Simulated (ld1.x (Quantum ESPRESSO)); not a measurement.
# Pseudopotential generation for cadmium: PAW, PBE, part 2 of 2

Task: generate the file, and judge it by its errors in other configurations, its logarithmic derivatives, its ghosts and its cutoff.

ld1.x (Quantum ESPRESSO) 7.5; PBE, scalar-relativistic. Step numbers count through all parts.

### 3 Testing the new file in other configurations

File Cd.test.in:

```
 &input
   title='Cd', zed=48., rel=1, dft='PBE', iswitch=2,
   config='[Kr] 4d10 4f-2 5s2 5p0'
 /
 &test
   file_pseudo='Cd.UPF', nconf=8,
   configts(1)='4s2 4p6 4d10 5s2 5p0',
   configts(2)='4s2 4p6 4d10 5s1 5p0',
   configts(3)='4s2 4p6 4d10 5s0 5p0',
   configts(4)='4s2 4p6 4d9 5s0 5p0',
   configts(5)='4s2 4p6 4d10 5s1 5p1',
   configts(6)='4s2 4p6 4d10 5s0 5p2',
   configts(7)='4s2 4p6 4d10 5s1.5 5p0',
   configts(8)='4s1 4p6 4d10 5s2 5p0'
 /
```

The run is started by

```bash
$ ld1.x < Cd.test.in > Cd.test.out
```

Cd.test.out, the pseudopotential blocks:

```text
     ---------------------- Testing the pseudopotential ----------------------

     Cd
     scalar relativistic calculation

     atomic number is 48.00   valence charge is 20.00
     dft =SLA  PW   PBX  PBC   lsd =0 sic =0 latt =0  beta=0.20 tr2=1.0E-14
     mesh =1239 r(mesh) =  99.86297 xmin = -7.00 dx = 0.01250

     n l     nl             e AE (Ry)        e PS (Ry)    De AE-PS (Ry)
     1 0     4S   1( 2.00)       -7.78479       -7.78466       -0.00013
     2 1     4P   1( 6.00)       -4.92199       -4.92191       -0.00008
     3 2     4D   1(10.00)       -0.86235       -0.86232       -0.00003
     2 0     5S   1( 2.00)       -0.41595       -0.41592       -0.00002
     3 1     5P   1( 0.00)       -0.08698       -0.08699        0.00000

     eps = 3.5E-15  iter =  8

     Etot =  -11189.313619 Ry,   -5594.656809 Ha, -152238.367353 eV
     Etotps =  -606.110107 Ry,    -303.055053 Ha,   -8246.548108 eV

     Ekin =     444.554171 Ry,     222.277085 Ha,    6048.467625 eV
     Encl =   -1033.304968 Ry,    -516.652484 Ha,  -14058.830293 eV
     Ehrt =     291.245537 Ry,     145.622768 Ha,    3962.597396 eV
     Ecxc =    -308.604846 Ry,    -154.302423 Ha,   -4198.782836 eV
     (Ecc =     -95.858157 Ry,     -47.929078 Ha,   -1304.216663 eV)

     ---------------------- End of pseudopotential test ----------------------

     ---------------------- Testing the pseudopotential ----------------------

     Cd
     [...]
     n l     nl             e AE (Ry)        e PS (Ry)    De AE-PS (Ry)
     1 0     4S   1( 2.00)       -8.43427       -8.43466        0.00039
     2 1     4P   1( 6.00)       -5.57265       -5.57283        0.00018
     3 2     4D   1(10.00)       -1.50745       -1.50749        0.00004
     2 0     5S   1( 1.00)       -0.95974       -0.95977        0.00003
     3 1     5P   1( 0.00)       -0.54202       -0.54194       -0.00008

     eps = 8.3E-15  iter = 19

     Etot =  -11188.632128 Ry,   -5594.316064 Ha, -152229.095197 eV
     Etotps =  -605.428498 Ry,    -302.714249 Ha,   -8237.274347 eV
     dEtot_ae =       0.681491 Ry
     dEtot_ps =       0.681609 Ry,   Delta E=      -0.000118 Ry

     [...]
     ---------------------- End of pseudopotential test ----------------------

     ---------------------- Testing the pseudopotential ----------------------

     Cd
     [...]
     n l     nl             e AE (Ry)        e PS (Ry)    De AE-PS (Ry)
     1 0     4S   1( 2.00)       -9.17447       -9.17552        0.00105
     2 1     4P   1( 6.00)       -6.31349       -6.31406        0.00057
     3 2     4D   1(10.00)       -2.23756       -2.23778        0.00022
     2 0     5S   1( 0.00)       -1.56658       -1.56674        0.00016
     3 1     5P   1( 0.00)       -1.07267       -1.07249       -0.00019

     eps = 8.4E-15  iter = 14

     Etot =  -11187.373385 Ry,   -5593.686692 Ha, -152211.969123 eV
     Etotps =  -604.169450 Ry,    -302.084725 Ha,   -8220.144137 eV
     dEtot_ae =       1.940234 Ry
     dEtot_ps =       1.940656 Ry,   Delta E=      -0.000422 Ry

     [...]
     ---------------------- End of pseudopotential test ----------------------

     ---------------------- Testing the pseudopotential ----------------------

     Cd
     [...]
     n l     nl             e AE (Ry)        e PS (Ry)    De AE-PS (Ry)
     1 0     4S   1( 2.00)      -10.39555      -10.39518       -0.00037
     2 1     4P   1( 6.00)       -7.51668       -7.51605       -0.00063
     3 2     4D   1( 9.00)       -3.36791       -3.36741       -0.00050
     2 0     5S   1( 0.00)       -2.37125       -2.37157        0.00032
     3 1     5P   1( 0.00)       -1.77919       -1.77953        0.00035

     eps = 7.9E-15  iter = 13

     Etot =  -11184.579779 Ry,   -5592.289889 Ha, -152173.960183 eV
     Etotps =  -601.375555 Ry,    -300.687777 Ha,   -8182.131249 eV
     dEtot_ae =       4.733840 Ry
     dEtot_ps =       4.734552 Ry,   Delta E=      -0.000712 Ry

     [...]
     ---------------------- End of pseudopotential test ----------------------

     ---------------------- Testing the pseudopotential ----------------------

     Cd
     [...]
     n l     nl             e AE (Ry)        e PS (Ry)    De AE-PS (Ry)
     1 0     4S   1( 2.00)       -7.93034       -7.93096        0.00062
     2 1     4P   1( 6.00)       -5.06808       -5.06834        0.00026
     3 2     4D   1(10.00)       -1.00419       -1.00427        0.00008
     2 0     5S   1( 1.00)       -0.50918       -0.50933        0.00014
     3 1     5P   1( 1.00)       -0.15257       -0.15251       -0.00006

     eps = 1.1E-15  iter = 22

     Etot =  -11188.970706 Ry,   -5594.485353 Ha, -152233.701793 eV
     Etotps =  -605.767068 Ry,    -302.883534 Ha,   -8241.880833 eV
     dEtot_ae =       0.342912 Ry
     dEtot_ps =       0.343038 Ry,   Delta E=      -0.000126 Ry

     [...]
     ---------------------- End of pseudopotential test ----------------------

     ---------------------- Testing the pseudopotential ----------------------

     Cd
     [...]
     n l     nl             e AE (Ry)        e PS (Ry)    De AE-PS (Ry)
     1 0     4S   1( 2.00)       -8.05360       -8.05506        0.00146
     2 1     4P   1( 6.00)       -5.19170       -5.19254        0.00084
     3 2     4D   1(10.00)       -1.12300       -1.12344        0.00044
     2 0     5S   1( 0.00)       -0.58278       -0.58320        0.00042
     3 1     5P   1( 2.00)       -0.20444       -0.20439       -0.00005

     eps = 6.1E-15  iter = 21

     Etot =  -11188.602876 Ry,   -5594.301438 Ha, -152228.697212 eV
     Etotps =  -605.398857 Ry,    -302.699429 Ha,   -8236.871072 eV
     dEtot_ae =       0.710742 Ry
     dEtot_ps =       0.711249 Ry,   Delta E=      -0.000507 Ry

     [...]
     ---------------------- End of pseudopotential test ----------------------

     ---------------------- Testing the pseudopotential ----------------------

     Cd
     [...]
     n l     nl             e AE (Ry)        e PS (Ry)    De AE-PS (Ry)
     1 0     4S   1( 2.00)       -8.09653       -8.09663        0.00010
     2 1     4P   1( 6.00)       -5.23434       -5.23437        0.00003
     3 2     4D   1(10.00)       -1.17254       -1.17253       -0.00001
     2 0     5S   1( 1.50)       -0.67852       -0.67852       -0.00001
     3 1     5P   1( 0.00)       -0.30181       -0.30178       -0.00003

     eps = 3.7E-15  iter = 16

     Etot =  -11189.040914 Ry,   -5594.520457 Ha, -152234.657016 eV
     Etotps =  -605.837361 Ry,    -302.918681 Ha,   -8242.837221 eV
     dEtot_ae =       0.272705 Ry
     dEtot_ps =       0.272745 Ry,   Delta E=      -0.000040 Ry

     [...]
     ---------------------- End of pseudopotential test ----------------------

     ---------------------- Testing the pseudopotential ----------------------

     Cd
     [...]
     n l     nl             e AE (Ry)        e PS (Ry)    De AE-PS (Ry)
     1 0     4S   1( 1.00)       -8.93813       -8.93663       -0.00150
     2 1     4P   1( 6.00)       -6.04628       -6.04457       -0.00171
     3 2     4D   1(10.00)       -1.88772       -1.88614       -0.00157
     2 0     5S   1( 2.00)       -1.08021       -1.08063        0.00042
     3 1     5P   1( 0.00)       -0.61603       -0.61583       -0.00021

     eps = 5.6E-15  iter = 16

     Etot =  -11180.970336 Ry,   -5590.485168 Ha, -152124.851203 eV
     Etotps =  -597.764331 Ry,    -298.882166 Ha,   -8132.998050 eV
     dEtot_ae =       8.343283 Ry
     dEtot_ps =       8.345775 Ry,   Delta E=      -0.002492 Ry

     [...]
     ---------------------- End of pseudopotential test ----------------------
```

Excitation and ionisation energies from 4s2 4p6 4d10 5s2 5p0, with the error of the potential.

```tsv
valence configuration	charge	ΔE all-electron (eV)	error AE − PS (meV)
4s2 4p6 4d10 5s1 5p0	+1	9.272	-1.6
4s2 4p6 4d10 5s0 5p0	+2	26.398	-5.7
4s2 4p6 4d9 5s0 5p0	+3	64.407	-9.7
4s2 4p6 4d10 5s1 5p1	0	4.666	-1.7
4s2 4p6 4d10 5s0 5p2	0	9.670	-6.9
4s2 4p6 4d10 5s1.5 5p0	+0.5	3.710	-0.5
4s1 4p6 4d10 5s2 5p0	+1	113.516	-34
```

### 4 Logarithmic derivatives

Taken from the files of the generation run. The phase is arctan(r·u′/u) with u = r·R, unwrapped, with energies in Ry. A pole is an energy at which the radial function vanishes at the test radius. The pseudo phase is shifted by a multiple of π to meet the all-electron one at the reference energy. Levels narrower than the energy grid can be missing from the poles. Left out: p, where the overlap operator is not positive , so their phases aren't trusted. The last column is the largest difference on the grid between −1 and +1 Ry.

```tsv
channel	radius (bohr)	reference (Ry)	poles AE	poles PS	window around the reference with phases within 0.05 rad (Ry)	largest difference near zero (rad)
s	1.71	-0.42	-7.45	-7.45	the whole range	0.000
d	1.71	-0.86	0.56	0.56	the whole range	0.000
f	1.71	-0.05	none	none	the whole range	0.000
```

Phases (rad) along the scan:

| E (Ry) | d AE | d PS | s AE | s PS |
| --- | --- | --- | --- | --- |
| -10.00 | 1.380 | 1.379 | 1.312 | 1.313 |
| -9.52 | 1.374 | 1.374 | 1.284 | 1.284 |
| -9.04 | 1.368 | 1.368 | 1.233 | 1.233 |
| -8.56 | 1.362 | 1.362 | 1.094 | 1.095 |
| -8.08 | 1.355 | 1.355 | -0.132 | -0.132 |
| -7.60 | 1.347 | 1.347 | -1.502 | -1.501 |
| -7.12 | 1.338 | 1.338 | -1.650 | -1.650 |
| -6.64 | 1.328 | 1.328 | -1.706 | -1.706 |
| -6.16 | 1.316 | 1.316 | -1.740 | -1.739 |
| -5.68 | 1.302 | 1.302 | -1.764 | -1.764 |
| -5.20 | 1.285 | 1.285 | -1.785 | -1.785 |
| -4.72 | 1.265 | 1.264 | -1.805 | -1.805 |
| -4.24 | 1.238 | 1.238 | -1.825 | -1.825 |
| -3.76 | 1.203 | 1.203 | -1.846 | -1.846 |
| -3.28 | 1.154 | 1.153 | -1.870 | -1.870 |
| -2.80 | 1.077 | 1.077 | -1.897 | -1.896 |
| -2.32 | 0.941 | 0.941 | -1.928 | -1.928 |
| -1.84 | 0.644 | 0.643 | -1.966 | -1.966 |
| -1.36 | -0.108 | -0.108 | -2.013 | -2.013 |
| -0.88 | -0.962 | -0.962 | -2.074 | -2.074 |
| -0.40 | -1.321 | -1.321 | -2.155 | -2.155 |
| 0.08 | -1.480 | -1.480 | -2.269 | -2.269 |
| 0.56 | -1.570 | -1.571 | -2.434 | -2.434 |
| 1.04 | -1.631 | -1.632 | -2.681 | -2.680 |
| 1.52 | -1.679 | -1.679 | -3.029 | -3.028 |
| 2.00 | -1.719 | -1.720 | -3.434 | -3.432 |
| 2.48 | -1.756 | -1.758 | -3.787 | -3.784 |
| 2.96 | -1.794 | -1.796 | -4.037 | -4.034 |
| 3.44 | -1.835 | -1.838 | -4.205 | -4.202 |
| 3.92 | -1.881 | -1.886 | -4.320 | -4.317 |
| 4.40 | -1.937 | -1.946 | -4.402 | -4.399 |
| 4.88 | -2.009 | -2.023 | -4.464 | -4.460 |

### 5 Plane-wave convergence, by spherical Bessel functions

This step uses the generator's waves and projectors in a separate script. Basis: spherical Bessel functions vanishing at 20 bohr, q² up to the cutoff; potential fixed at the reference.

No cutoffs are read. The overlap operator is not positive in p (lowest eigenvalue -0.153), so the test is not defined there. Ghost test: ghost state, bound below the all-electron valence or empty levels of the same l: s at -378.9 eV (p not tested).

### 6 Summary of results

What follows sums up all 2 parts.

```
                                                quantity                              value
                                                 cutoffs                     not determined
                                            bound ghosts                    s at -378.90 eV
                            largest test error (AE − PS)  -34 meV, for 4s1 4p6 4d10 5s2 5p0
largest phase difference near zero energy, channels read                          0.000 rad
         lowest eigenvalue of the overlap (Bessel basis)                         -0.153 (p)
```

In words: It has a bound ghost (s), a state that the atom doesn't have, and that rules the file out. The overlap operator is not positive definite in p, so a plane-wave run would break down once the basis is large enough. The worst unpolarised test, 4s1 4p6 4d10 5s2 5p0, is off by 34 meV on 113.5 eV; by total energies transferability rates as fair. That test lies far up in energy; among those under 40 eV, nearer to bonding, the largest error is 6.9 meV. No cutoffs are read. Near zero energy the phases of the channels with partial waves that could be evaluated agree within 0.001 rad. These are tests on the free atom; a crystal test is still owed.

Timing: the run behind this took 2.6 s of wall time on one thread of Arm Neoverse V1. The machine was shared with other jobs.
